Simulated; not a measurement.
# Rb3SrCl: from a guess to a relaxed structure

Aim: relax a trial structure of Rb3SrCl and see where it ends.

Method: DFT PBE, scalar-relativistic, plane waves, PAW.

### 1 The system as given

Symmetry: Pm-3m, No. 221, cubic system. Conventional cell: a = 5.511 Å, b = 5.511 Å, c = 5.511 Å, α = 90.00°, β = 90.00°, γ = 90.00°. Around Rb (site symmetry 4/mmm) lie 2 Cl at 2.76 Å. Sr (site symmetry m-3m) is surrounded by 12 Rb at 3.90 Å. Around Cl (site symmetry m-3m) lie 6 Rb at 2.76 Å.

As a file:

```xyz
5
Lattice="5.5114 0.0000 0.0000 0.0000 5.5114 0.0000 0.0000 0.0000 5.5114" Properties=species:S:1:pos:R:3 pbc="T T T"
Rb    0.0000    2.7557    2.7557
Rb    2.7557    0.0000    2.7557
Rb    2.7557    2.7557    0.0000
Sr    0.0000    0.0000    0.0000
Cl    2.7557    2.7557    2.7557
```

Recipe of the guess: species swapped into a database cell of GdBPd3 (Pm-3m, No. 221), with Sr on the Gd sites, Cl on the B sites and Rb on the Pd sites. The dimensions are guesses.

### 2 A first look at the guess

input.yaml reads:

```yaml
crystal:
  lattice:
    - [5.51136289, 0.0, 0.0]
    - [0.0, 5.51136289, 0.0]
    - [0.0, 0.0, 5.51136289]
  atoms:
    - { symbol: Rb, position: [0.0, 0.5, 0.5] }
    - { symbol: Rb, position: [0.5, 0.0, 0.5] }
    - { symbol: Rb, position: [0.5, 0.5, 0.0] }
    - { symbol: Sr, position: [0.0, 0.0, 0.0] }
    - { symbol: Cl, position: [0.5, 0.5, 0.5] }
basis:
  ecutwfc: 420
kpoints:
  mp_grid: { grid: [4, 4, 4] }
hamiltonian:
  xc: pbe
scf:
  occupations: { method: gaussian, width: 0.1 }
  lower_state_search: "off"
output:
  forces: true
  stress: true
  eigenvalues: true
```

Started as:

```bash
dft run input.yaml --threads 1 --pin off --max-ram 2048MiB --backend cpu --events-out ev --progress --plain --runs-dir out
```

Log, cut to the lines that bear on the results:

```text
[...]
SCF converged after 6 iterations
Free energy (F): -14425.187514 eV
[...]
E sigma→0 (E₀):  -14425.181786 eV
Entropy (-TS):   -0.011456 eV (-2.291 meV/atom)
Fermi energy:    8.018080 eV
[...]
--- Forces (eV/Å), atoms counted from 1 ---
  atom   1  Rb     0.00000000     0.00000000    -0.00000000
  atom   2  Rb    -0.00000000     0.00000000     0.00000000
  atom   3  Rb    -0.00000000     0.00000000    -0.00000000
  atom   4  Sr    -0.00000000    -0.00000000     0.00000000
  atom   5  Cl     0.00000000    -0.00000000     0.00000000
[...]
--- Stress (GPa, compression-positive) ---
       13.990771      -0.000000      -0.000000
        0.000000      13.990771       0.000000
        0.000000       0.000000      13.990771
  P = ⅓ Tr σ = 13.9908 GPa (139.908 kbar)
--- Band table (eV; the first three rows and the last of 10) ---
  k-point 0: bands = ["-28.9438", "-20.4931", "-20.3373", "-20.3373", "-10.9788", "-10.9788", "-10.9788", "-9.7688", "-5.3835", "-5.3835", "-5.3835", "-4.5168", "-4.5168", "-4.5168", "-4.4004", "-4.4004", "-4.4004", "3.1820", "3.1820", "3.1820", "5.0232", "7.3855", "7.3855", "8.3915", [...]
[...]
```

Run time: 1.4 s. Hardware: 1 thread of Intel Xeon 6975P-C (Granite Rapids), shared host; peak memory 0.43 GiB.

The probe gives pressure 14.0 GPa, largest force 0.00 eV/Å, gap on this mesh none (metal). A cheap, loose relaxation comes first.

[end of part 1 of 3]
